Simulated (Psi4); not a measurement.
# GaNH3 (SMILES [NH2][GaH]) at UPBE/def2-TZVP

Aim: the vertical doublet–quartet gap of GaNH3 at UPBE/def2-TZVP, from 2 runs. 

Program for the calculation: Psi4 1.11.

2 further runs of the same task are left out: 1 that didn't finish, 1 set aside as unsound or not needed.

## 1. The molecule

GaNH3: 5 atoms, total charge 0, spin state doublet. As SMILES, `[NH2][GaH]`. The shape is that of a PBE0-D4/def2-TZVP optimisation. This is one conformer, not always the lowest.

Bond lengths: N1–Ga2 1.825 Å, N1–H3 1.008 Å, N1–H4 1.006 Å, Ga2–H5 1.594 Å. Angles: N1–Ga2–H5 116.9°, Ga2–N1–H3 123.8°, Ga2–N1–H4 124.3°, H3–N1–H4 111.9°.

## 2. The energy at UPBE/def2-TZVP

Input file run.py:

```python
import psi4

psi4.set_memory('2200 MB')
psi4.set_num_threads(1)
psi4.set_output_file('output.dat', False)

m = psi4.geometry("""
0 2
N     -0.211900    -0.684000     0.064700
Ga     0.815500     0.782900     0.417000
H     -0.946800    -0.701300    -0.625100
H     -0.115200    -1.569300     0.532000
H      0.508200     2.097900    -0.430100
symmetry c1
""")

psi4.set_options({
    'basis': 'def2-TZVP',
    'reference': 'uks',
    'puream': True,
    'e_convergence': 1e-09,
    'd_convergence': 1e-08,
    'scf_type': 'pk',
    'dft_radial_points': 99,
    'dft_spherical_points': 590,
    'maxiter': 100,
})

energy_value, wavefunction = psi4.energy("pbe", molecule=m, return_wfn=True)
psi4.oeprop(wavefunction, "LOWDIN_CHARGES", "QUADRUPOLE", "MULLIKEN_CHARGES")
print('E =', round(energy_value, 9))
```

Started as:

```bash
$ python run.py
```

output.dat:

```text
[...]
  Running in c1 symmetry.
[...]
  Nuclear repulsion =   95.419926874908640
[...]
  Multiplicity = 2
[...]
  Nalpha       = 21
  Nbeta        = 20
[...]
    Number of basis functions: 97
[...]
   @UKS iter   1: -1978.74166465518761   -9.54376e-01   3.53565e-02 DIIS/ADIIS
[...]
   @UKS iter  14: -1981.04207956978075   -2.04636e-11   9.36227e-09 DIIS
[...]
   @S^2 Observed:                7.527655609E-01
[...]
  @UKS Final Energy: -1981.04207956978075
   => Energetics <=
    Nuclear Repulsion Energy =             95.4199268749086400
    One-Electron Energy =               -2950.1129595253082698
    Two-Electron Energy =                 956.3362072107299809
    DFT Exchange-Correlation Energy =     -82.6852541301109198
    Empirical Dispersion Energy =           0.0000000000000000
    VV10 Nonlocal Energy =                  0.0000000000000000
    Total Energy =                      -1981.0420795697807534
[...]
 Multipole Moments:
 ------------------------------------------------------------------------------------
     Multipole            Electronic (a.u.)      Nuclear  (a.u.)        Total (a.u.)
 ------------------------------------------------------------------------------------
 L = 1.  Multiply by 2.5417464519 to convert [e a0] to [Debye]
 Dipole X            :          3.3459582           -3.5661113           -0.2201531
 Dipole Y            :          2.9762661           -3.3622894           -0.3860234
 Dipole Z            :          1.9089125           -1.9542468           -0.0453343
 Magnitude           :                                                    0.4466952
 L = 2.  Multiply by 1.3450342976 to convert [e a0^2] to [Debye ang]
 Quadrupole XX       :        -49.4785443           32.1696458          -17.3088986
 Quadrupole XY       :        -41.6074957           42.3274028            0.7199071
[...]
  Mulliken Charges: (a.u.)
   Center  Symbol    Alpha    Beta     Spin     Total
       1     N     3.78288  3.77247  0.01041 -0.55536
       2    GA    15.81474 15.02606  0.78868  0.15919
       3     H     0.39789  0.37578  0.02211  0.22633
       4     H     0.38381  0.38692 -0.00310  0.22927
       5     H     0.62067  0.43877  0.18191 -0.05944
   Total alpha = 21.00000, Total beta = 20.00000, Total charge = -0.00000
  Lowdin Charges: (a.u.)
   Center  Symbol    Alpha    Beta     Spin     Total
       1     N     3.67704  3.63760  0.03944 -0.31464
[...]
```

On the terminal:

```text
E = -1981.04207957
```

Run time: 13 s. Hardware: 1 thread of AMD EPYC 9R45 (Zen 5), shared host; peak memory 1.1 GiB.

## 3. The quartet: energy and gradient at UPBE/def2-TZVP

Input file gah3n.json:

```json
{
 "schema_name": "qcschema_input",
 "schema_version": 1,
 "molecule": {
  "schema_name": "qcschema_molecule",
  "schema_version": 2,
  "symbols": ["N", "Ga", "H", "H", "H"],
  "geometry": [-0.40043297, -1.29257267, 0.12226528, 1.54107165, 1.47946658, 0.78801579, -1.78919269, -1.32526493, -1.1812678, -0.21769645, -2.96554721, 1.0053343, 0.96035882, 3.96445644, -0.81277121],
  "molecular_charge": 0,
  "molecular_multiplicity": 4,
  "fix_symmetry": "c1"
 },
 "driver": "gradient",
 "model": {
  "method": "pbe",
  "basis": "def2-TZVP"
 },
 "keywords": {
  "reference": "uks",
  "puream": true,
  "e_convergence": 1e-09,
  "d_convergence": 1e-08,
  "scf_type": "pk",
  "dft_radial_points": 99,
  "dft_spherical_points": 590,
  "maxiter": 100
 }
}
```

Started as:

```bash
$ psi4 --qcschema gah3n.json -n 1 --memory 2200MB
```

stdout:

```text
[...]
  Running in c1 symmetry.
[...]
  Nuclear repulsion =   95.419926978700360
[...]
  Multiplicity = 4
[...]
  Nalpha       = 22
  Nbeta        = 19
[...]
    Number of basis functions: 97
[...]
   @UKS iter   1: -1978.46850066554293   -6.81212e-01   3.60010e-02 ADIIS/DIIS
[...]
   @UKS iter  31: -1980.86538098344681   -6.59384e-12   8.00516e-10 DIIS
[...]
   @S^2 Observed:                3.753942518E+00
[...]
    Orbital Energies [Eh]
    ---------------------
    Alpha Occupied:
       1A   -370.901530     2A    -45.299832     3A    -40.142491
       4A    -40.142216     5A    -40.141341     6A    -14.119164
       7A     -5.235895     8A     -3.563809     9A     -3.560660
      10A     -3.559816    11A     -0.901976    12A     -0.705030
      13A     -0.701333    14A     -0.699325    15A     -0.696701
      16A     -0.694663    17A     -0.551383    18A     -0.480735
      19A     -0.388568    20A     -0.311685    21A     -0.163197
      22A     -0.079394
    Alpha Virtual:
      23A     -0.049267    24A      0.016807    25A      0.036595
[...]
  @UKS Final Energy: -1980.86538098344681
   => Energetics <=
    Nuclear Repulsion Energy =             95.4199269787003601
    One-Electron Energy =               -2949.3771092005772516
    Two-Electron Energy =                 955.7412281417947497
    DFT Exchange-Correlation Energy =     -82.6494269033646702
    Empirical Dispersion Energy =           0.0000000000000000
    VV10 Nonlocal Energy =                  0.0000000000000000
    Total Energy =                      -1980.8653809834468120
[...]
 Multipole Moments:
 ------------------------------------------------------------------------------------
     Multipole            Electronic (a.u.)      Nuclear  (a.u.)        Total (a.u.)
 ------------------------------------------------------------------------------------
 L = 1.  Multiply by 2.5417464519 to convert [e a0] to [Debye]
 Dipole X            :          2.3121712           -3.5661113           -1.2539401
 Dipole Y            :          1.5196617           -3.3622894           -1.8426277
 Dipole Z            :          1.5010949           -1.9542468           -0.4531519
 Magnitude           :                                                    2.2744206
[...]
  -Total Gradient:
     Atom            X                  Y                   Z
    ------   -----------------  -----------------  -----------------
       1        0.033164030685     0.053783013024     0.022262530668
       2       -0.057429657492    -0.072413620886    -0.023017879760
       3        0.017021359751     0.003320883930     0.011691195407
       4        0.002830075165     0.014358033807    -0.011678474682
       5        0.004414245128     0.000952537153     0.000742215207
[...]
```

The result, in JSON:

```text
{
 "driver": "gradient",
 "model": {
  "method": "pbe",
  "basis": "def2-TZVP"
 },
 "success": true,
 "return_result": [0.033164030685349816, 0.05378301302381569, 0.02226253066768362, -0.057429657492416734, -0.07241362088563584, -0.02301787976042602, 0.017021359751415638, 0.0033208839301621376, 0.011691195407202065, 0.0028300751646934477, 0.0143580338068518, -0.011678474682435408, 0.004414245127814662, 0.0009525371526095394, 0.0007422152072553423],
 "properties": {
  "calcinfo_nbasis": 97,
  "calcinfo_nmo": 97,
  "calcinfo_nalpha": 22,
  "calcinfo_nbeta": 19,
  "calcinfo_natom": 5,
  "nuclear_repulsion_energy": 95.41992697870036,
  "return_energy": -1980.8653809834468,
  "return_gradient": [0.033164030685349816, 0.05378301302381569, 0.02226253066768362, -0.057429657492416734, -0.07241362088563584, -0.02301787976042602, 0.017021359751415638, 0.0033208839301621376, 0.011691195407202065, 0.0028300751646934477, 0.0143580338068518, -0.011678474682435408, 0.004414245127814662, 0.0009525371526095394, 0.0007422152072553423],
  "scf_one_electron_energy": -2949.3771092005773,
  "scf_two_electron_energy": 955.7412281417947,
  "scf_xc_energy": -82.64942690336467,
  "scf_dipole_moment": [-1.2539401151152898, -1.842627692215133, -0.45315186492284054],
  "scf_total_energy": -1980.8653809834468,
  "scf_total_gradient": [0.033164030685349816, 0.05378301302381569, 0.02226253066768362, -0.057429657492416734, -0.07241362088563584, -0.02301787976042602, 0.017021359751415638, 0.0033208839301621376, 0.011691195407202065, 0.0028300751646934477, 0.0143580338068518, -0.011678474682435408, 0.004414245127814662, 0.0009525371526095394, 0.0007422152072553423],
  "scf_iterations": 31
 }
}
```

It took 29 s on 1 thread of AMD EPYC 9R45 (Zen 5), shared host; peak memory 1.1 GiB.

## 4. Results

At UPBE/def2-TZVP:

| quantity | value |
| --- | --- |
| doublet: total energy | -1981.04208 Eh |
| doublet: dipole moment | 1.14 D |
| doublet: HOMO energy (highest over α and β) | -4.57 eV |
| doublet: LUMO energy (lowest over α and β) | -3.22 eV |
| doublet: ⟨S²⟩ | 0.753 |
| quartet: total energy | -1980.86538 Eh |
| quartet: dipole moment | 5.78 D |
| quartet: HOMO energy (highest over α and β) | -2.16 eV |
| quartet: ⟨S²⟩ | 3.754 |
| quartet: largest force on an atom | 4.898 eV/Å |
| vertical energy of the quartet above the doublet | 4.808 eV |

At this shape the quartet lies 4.81 eV (111 kcal/mol) above the doublet. Mulliken charges (doublet) run from -0.56 on N1 to +0.23 on H4; they depend strongly on the basis.
